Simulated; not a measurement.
# YZn5: properties at the relaxed cell

An exercise on one series of results from a longer session: the logs are not shown, and one member is left open.

Computed with an electronic-structure code (DFT PBEsol, scalar-relativistic, plane waves, PAW, unless a step's input says otherwise).

1 further run of the same task is left out (set aside as unsound or not needed).

## The structure to begin with

It takes space group P6/mmm (No. 191, hexagonal). Conventional cell: a = 5.221 Å, b = 5.221 Å, c = 4.123 Å, α = 90.00°, β = 90.00°, γ = 120.00°. Around Y (site symmetry 6/mmm) lie 18 Zn at 3.01 to 3.33 Å. Around Zn (site symmetry mmm) lie 8 Zn at 2.55 to 2.61 Å. Around Zn (site symmetry -6m2) lie 9 Zn at 2.55 to 3.01 Å and 3 Y at 3.01 Å.

As a file:

```cif
data_structure
_symmetry_space_group_name_H-M 'P 1'
_symmetry_Int_Tables_number 1
_cell_length_a 5.2206
_cell_length_b 5.2206
_cell_length_c 4.1230
_cell_angle_alpha 90.000
_cell_angle_beta 90.000
_cell_angle_gamma 120.000
_cell_volume 97.32
loop_
_atom_site_label
_atom_site_type_symbol
_atom_site_fract_x
_atom_site_fract_y
_atom_site_fract_z
_atom_site_occupancy
Y1 Y 0.00000 0.00000 0.00000 1
Zn1 Zn 0.50000 0.00000 0.50000 1
Zn2 Zn 0.50000 0.50000 0.50000 1
Zn3 Zn 0.00000 0.50000 0.50000 1
Zn4 Zn 0.33333 0.66667 0.00000 1
Zn5 Zn 0.66667 0.33333 0.00000 1
```

It is the result of an earlier relaxation at this level (volume 16.22 Å³/atom; gap on the mesh: none (metal)).

Set-up of the first run:

Input file input.yaml:

```yaml
crystal:
  lattice:
    - [5.2206407472, 0.0, 0.0]
    - [-2.6103203736, 4.5212075111, 0.0]
    - [0.0, 0.0, 4.1230463513]
  atoms:
    - { symbol: "Y", position: [0.0, 0.0, 0.0] }
    - { symbol: Zn, position: [0.5, 0.0, 0.5] }
    - { symbol: Zn, position: [0.5, 0.5, 0.5] }
    - { symbol: Zn, position: [0.0, 0.5, 0.5] }
    - { symbol: Zn, position: [0.3333333333, 0.6666666667, 0.0] }
    - { symbol: Zn, position: [0.6666666667, 0.3333333333, 0.0] }
basis:
  ecutwfc: 420
kpoints:
  mp_grid: { grid: [12, 12, 8] }
  band_path:
    path:
      - [[0.0, 0.0, 0.0], [0.5, 0.0, 0.0], [0.33333333, 0.33333333, 0.0], [0.0, 0.0, 0.0], [0.0, 0.0, 0.5], [0.5, 0.0, 0.5], [0.33333333, 0.33333333, 0.5], [0.0, 0.0, 0.5]]
      - [[0.5, 0.0, 0.5], [0.5, 0.0, 0.0]]
      - [[0.33333333, 0.33333333, 0.5], [0.33333333, 0.33333333, 0.0]]
    npoints: 14
hamiltonian:
  xc: pbesol
scf:
  occupations: { method: gaussian, width: 0.1 }
  n_extra_bands: 15
output:
  forces: true
  stress: true
  eigenvalues: true
  populations: true
  dos: { projected: true, de: 0.02, nscf_kmesh: { grid: [18, 18, 12] } }
  bader: true
  write_density: true
  write_potential: true
  elf: true
  volumetric_format: npy
```

Command:

```bash
> dft run input.yaml --threads 1 --pin off --max-ram 2560MiB --backend cpu --events-out ev --progress --plain --runs-dir out
```

Among the steps run: Static run: bands, density of states and charges; Point at V/V0 = 0.97; The cell scaled to 1.03 of its volume; Point at V/V0 = 0.94; Volume × 1.06.

One table of the session follows, with a row left open; its other results are not shown here.

It belongs to the step «Energy against volume». 

```
volume (Å³/atom)  energy above the lowest point (meV/atom)  pressure (GPa)
          15.247                                      19.0            6.65
          15.733                                         ?               ?
          16.220                                       0.0            0.00
          16.706                                       4.0           -2.56
          17.193                                      15.2           -4.71
```

**Question.** Estimate the row for volume (Å³/atom) = 15.733.

Worked estimate for «energy above the lowest point (meV/atom)». A straight line through the neighbours (15.247, 19.0) and (16.220, 0.0) gives 19.0 + (0.0 − 19.0) × (15.733 − 15.247) / (16.220 − 15.247) = 9.5; a parabola fitted to 3 rows on both sides gives 5.0.

**Answer.** energy above the lowest point (meV/atom): 4.5; pressure (GPa): 3.04. In «energy above the lowest point (meV/atom)» the line misses by +5.0 and the parabola by +0.5.

Wall time of the runs with 6 atoms in the input, where recorded: PBEsol fixed-volume relaxation (4 runs), 66 to 83 s each; PBEsol single point, 2.3 min; PBEsol cell relaxation, 2.5 min. They ran on one thread of Arm Neoverse V2. This isn't a like-for-like benchmark. The hosts were shared, and the program was a development build.
